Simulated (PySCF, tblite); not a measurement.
**C₅H₂NSe radical: geometry, infrared bands and EPR parameters**

Wanted: the infrared bands and EPR parameters of C₅H₂NSe radical (`N#Cc1cc[c][se]1`), by calculation.

The runs use tblite 0.8.0 and PySCF 2.14.0, with density-fitted response routines of our own; the level of theory stands in each step. All values are computed, except where a source is named. Atoms count from 0, in the outputs and in this text.

**1. The molecule as given**

9 atoms, charge 0, multiplicity 2; geometry from: force field or distance geometry start.

Bonds of the start (Å): N0–C1 1.20, C1–C2 1.45, C2–C3 1.34, C3–C4 1.33, C4–C5 1.36, C5–Se6 1.95, Se6–C2 1.93, C3–H7 1.15, C4–H8 1.14.

**2. Optimising the geometry with GFN2-xTB**

The job: settings as JSON, then the geometry in Å.

```
{"job": {"kind": "relax", "xc": "GFN2-xTB", "basis": "xTB"}, "charge": 0, "multiplicity": 2}
N      3.337700     0.137500     0.200400
C      2.153800     0.246200     0.069000
C      0.718700     0.384800    -0.067800
C     -0.221400    -0.546400     0.144000
C     -1.516700    -0.311700    -0.008900
C     -1.981200     0.896900    -0.424900
Se    -0.326900     1.907600    -0.617800
H      0.131800    -1.580400     0.500100
H     -2.282200    -1.128400     0.180800
```

Started as:

```
$ OMP_NUM_THREADS=1 python probes_run.py task.json out
```

The driver reads the jobs from task.json and runs them one after another.

**Question.** This job is followed by: GFN2-xTB harmonic vibrations, gas phase; UKS B3LYP, def2-TZVP-core on Se, pcH-1 on C H N, non-relativistic, mean-field spin-orbit, GIAO. What will the session give for the following? strongest single infrared mode (GFN2-xTB); zero-point energy (GFN2-xTB); g(iso) (B3LYP); ⟨S²⟩; largest a(iso); potential on the surface of density 0.002 e/bohr³, 1st and 99th percentile.

**Answer**, as computed:

| quantity | value |
| --- | --- |
| strongest single infrared mode (GFN2-xTB) | 2335 cm⁻¹, 203 km/mol |
| zero-point energy (GFN2-xTB) | 31.2 kcal/mol |
| g(iso) (B3LYP) | 1.99737 |
| ⟨S²⟩ | 0.762 (exact 0.75) |
| largest a(iso) | 13C on C5, 505.4 MHz |
| potential on the surface of density 0.002 e/bohr³, 1st and 99th percentile | -1.73 V and 1.50 V |

In words: Over 26 steps the energy fell by 1.047 eV; of the close pairs, C5–Se6 changed most, 1.948 to 1.832 Å. No mode is imaginary among the 21: a minimum at this level. The strongest single mode, at 2335 cm⁻¹, moves mainly C1 and N0. Unscaled tight-binding wavenumbers are off by several per cent, some by more. Its intensities can rank the bands wrongly. Most of the unpaired spin sits on C5 (0.99 e). The isotropic g lies 4.9 ppt below the free-electron value. The hyperfine terms hold no scalar relativity, which the heavier nuclei need. The conformer search found further structures of the same energy, which may be mirror or relabelled copies of this one.

Wall times with 9 atoms in the input: PySCF, 2.1 min, on one thread of Arm Neoverse V2. Time covers all that its run computed. The hosts were shared, so the times are rough.
